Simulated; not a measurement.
# BFH4O2Si: ladder of methods at one geometry

How do the methods compare on BFH4O2Si, in result and in cost? Aim: a ladder of methods at one geometry, for BFH4O2Si, run from a script.

Computed with the Python package of the program. The levels of theory stand in the script.

### Step 1. The structure

Bond lengths: B1–O2 1.407 Å, O2–Si3 1.743 Å, Si3–O4 1.756 Å, Si3–F5 1.689 Å, B1–H6 1.232 Å, B1–H7 1.186 Å, Si3–H8 1.401 Å, O4–H9 0.986 Å. Angles: B1–O2–Si3 106.6°, O2–B1–H6 122.3°, O2–B1–H7 122.6°, H6–B1–H7 115.1°, O2–Si3–O4 106.2°, O2–Si3–F5 109.5°, O2–Si3–H8 110.4°, O4–Si3–F5 107.3°, O4–Si3–H8 112.3°, F5–Si3–H8 111.0°, Si3–O4–H9 98.9°.

No structure file is read: the coordinates are typed or built in the script.

### Step 2. The code

Input file bfh4o2si.py:

```python
"""One geometry of BFH4O2Si, method by method."""

from pathlib import Path

import dft as az
import numpy as np


def main() -> None:
    geometry_ang = [
        ("B", [-0.0498, 1.0033, 1.5033]),
        ("O", [0.7237, -0.035, 0.9528]),
        ("Si", [0.0164, -0.4154, -0.5943]),
        ("O", [0.9052, -1.7989, -1.2116]),
        ("F", [0.2767, 0.8653, -1.6638]),
        ("H", [0.197, 2.191, 1.2907]),
        ("H", [-1.0005, 0.8004, 2.182]),
        ("H", [-1.3518, -0.6824, -0.4546]),
        ("H", [0.3715, -1.9747, -2.0217]),
    ]
    mol = az.Crystal.molecule()
    for symbol, xyz in geometry_ang:
        mol = mol.atom(symbol, xyz)

    job = mol.calculation().basis(gaussian="def2-SVP").accuracy("medium")

    print("functional    E (Ha)        dipole (D)   HOMO (eV)  LUMO (eV)")
    for name in ["r2scan", "lda", "pbe", "cam_b3lyp", "pbe0", "blyp"]:
        report = job.functional(name).forces().orbitals().run(threads=1, pin="off", runs_dir="runs").report
        lines = Path(report["orbitals_path"]).read_text().splitlines()
        field_of = lambda key: [line.split("=")[1].strip() for line in lines if line.startswith(key)]
        orbitals = [(27.211386 * float(e), s, float(n)) for e, s, n in zip(field_of("Ene="), field_of("Spin="), field_of("Occup="))]
        homo = max(e for e, _, n in orbitals if n > 0.5)
        lumo = min(e for e, _, n in orbitals if n < 0.5)
        dipole = 4.803205 * np.linalg.norm(report["charge_distribution"]["dipole_moment_e_ang"])
        print(f"{name:10s} {report['free_energy_ev'] / 27.211386246:14.6f} {dipole:9.3f} {homo:11.3f} {lumo:10.3f}")


if __name__ == "__main__":
    main()
```

### Step 3. The calls as engine input

The package turns the script's settings into the engine's input (first run):

```yaml
crystal:
  periodic: [false, false, false]
  atoms:
    - { symbol: B, position_ang: [-0.0498, 1.0033, 1.5033] }
    - { symbol: O, position_ang: [0.7237, -0.035, 0.9528] }
    - { symbol: Si, position_ang: [0.0164, -0.4154, -0.5943] }
    - { symbol: O, position_ang: [0.9052, -1.7989, -1.2116] }
    - { symbol: F, position_ang: [0.2767, 0.8653, -1.6638] }
    - { symbol: H, position_ang: [0.197, 2.191, 1.2907] }
    - { symbol: H, position_ang: [-1.0005, 0.8004, 2.182] }
    - { symbol: H, position_ang: [-1.3518, -0.6824, -0.4546] }
    - { symbol: H, position_ang: [0.3715, -1.9747, -2.0217] }
accuracy: medium
basis:
  gaussian:
    orbitals: def2-SVP
hamiltonian:
  xc: r2scan
output:
  orbitals: {}
  forces: true
```

### Step 4. Running it

Command:

```sh
$ python bfh4o2si.py
```

The program printed:

```text
functional    E (Ha)        dipole (D)   HOMO (eV)  LUMO (eV)
r2scan        -566.709008     2.518      -7.205     -2.237
lda           -563.688870     2.518      -6.866     -2.908
pbe           -566.417867     2.425      -6.808     -2.593
cam_b3lyp     -566.786708     2.630      -9.810     -0.392
pbe0          -566.451499     2.597      -8.387     -1.599
blyp          -566.816578     2.414      -6.699     -2.388
```

It took 20 s on 1 thread of Arm Neoverse V1, shared host; peak memory 0.28 GiB.

### Step 5. Inputs of later runs

The engine's inputs for some of the other runs:

Run 2, against run 1:

```diff
@@ -18 +18 @@
-  xc: r2scan
+  xc: lda
```

Run 4, against run 1:

```diff
@@ -18 +18 @@
-  xc: r2scan
+  xc: cam_b3lyp
```

Run 5, against run 1:

```diff
@@ -18 +18 @@
-  xc: r2scan
+  xc: pbe0
```

### Step 6. The engine's runs

From the records of these 6 runs:

| run | functional | energy (eV) | SCF cycles | CPU time (s) |
| --- | --- | --- | --- | --- |
| 1 | r2scan | -15420.9377 | 17 | 5.3 |
| 2 | lda | -15338.7556 | 16 | 1.5 |
| 3 | pbe | -15413.0153 | 16 | 2.6 |
| 4 | cam_b3lyp | -15423.0520 | 18 | 4 |
| 5 | pbe0 | -15413.9305 | 17 | 3.4 |
| 6 | blyp | -15423.8648 | 16 | 2.6 |

Totals hang on method, basis and potentials, so only like runs compare.

The fields below are those of run 1.

### Step 7. Pictures from the orbitals

The fields below are evaluated on a grid from the run's orbitals.

Frontier orbitals at r2SCAN/def2-SVP, with the share of their density that lies nearest to each atom:

| orbital | energy (eV) | lies on |
| --- | --- | --- |
| HOMO | -7.20 | O2 41 %; H6, H7 about 23 % each; B1 7 % |
| LUMO | -2.24 | B1 48 %; H6, H7 about 13 % each; O2 12 % |

ELF in a plane through or near 4 of the atoms.

Ten even steps from ' ' (0.00) to '@' (1.00):
```
                                                        
                                                        
                                                        
                                                        
            ::==++--                                    
          ++@@@@@@%%..                                  
        ::%%@@@@@@@@--        ....                      
        ::@@@@@@@@@@++..  ..::::::::::::::--::          
          **@@@@@@%%++::::::::....--====##%%##--        
          ..++##**....====--..##++..++**@@@@%%**        
          ::**##%%==::------::++**..====##%%%%++        
        ::%%@@@@@@@@++....::::....::....--==--          
        ==@@@@@@@@@@**    ::**####==..                  
        --@@@@@@@@@@==    ==##%%%%##--                  
          ++@@@@@@%%..    ==##%%%%**--                  
            ::==++::      ::++**++==..                  
                            ..::....                    
                                                        
                                                        
                                                        
```
The map spans 10.9 Å across and 8.5 Å up, centred on the molecule. Atoms in the plane (x, y in Å): Si3 (0.7, 0.0), H6 (-2.4, -1.0), H7 (-2.3, 1.0), H9 (2.8, 0.2).

On the surface of density 0.002 e/bohr³ the electrostatic potential runs from -1.27 V near O4 to 2.74 V near H9.

### Step 8. Results

| quantity | value |
| --- | --- |
| runs compared | 6 |
| HOMO-LUMO gap of the mean field (r2SCAN/def2-SVP) | 4.97 eV |

**Reading.** All 6 runs converged, in 16 to 18 cycles. Caveats:
- The geometry is a force-field or estimated start, not a minimum of this method, and the basis set is short of its limit. A lower total doesn't mark the better method: functionals have no common bound, and MP2 and coupled cluster aren't variational.
- Levels such as HOMO and LUMO are orbital energies: with these approximate functionals they aren't the ionisation energy and electron affinity, and their gap isn't the fundamental gap.
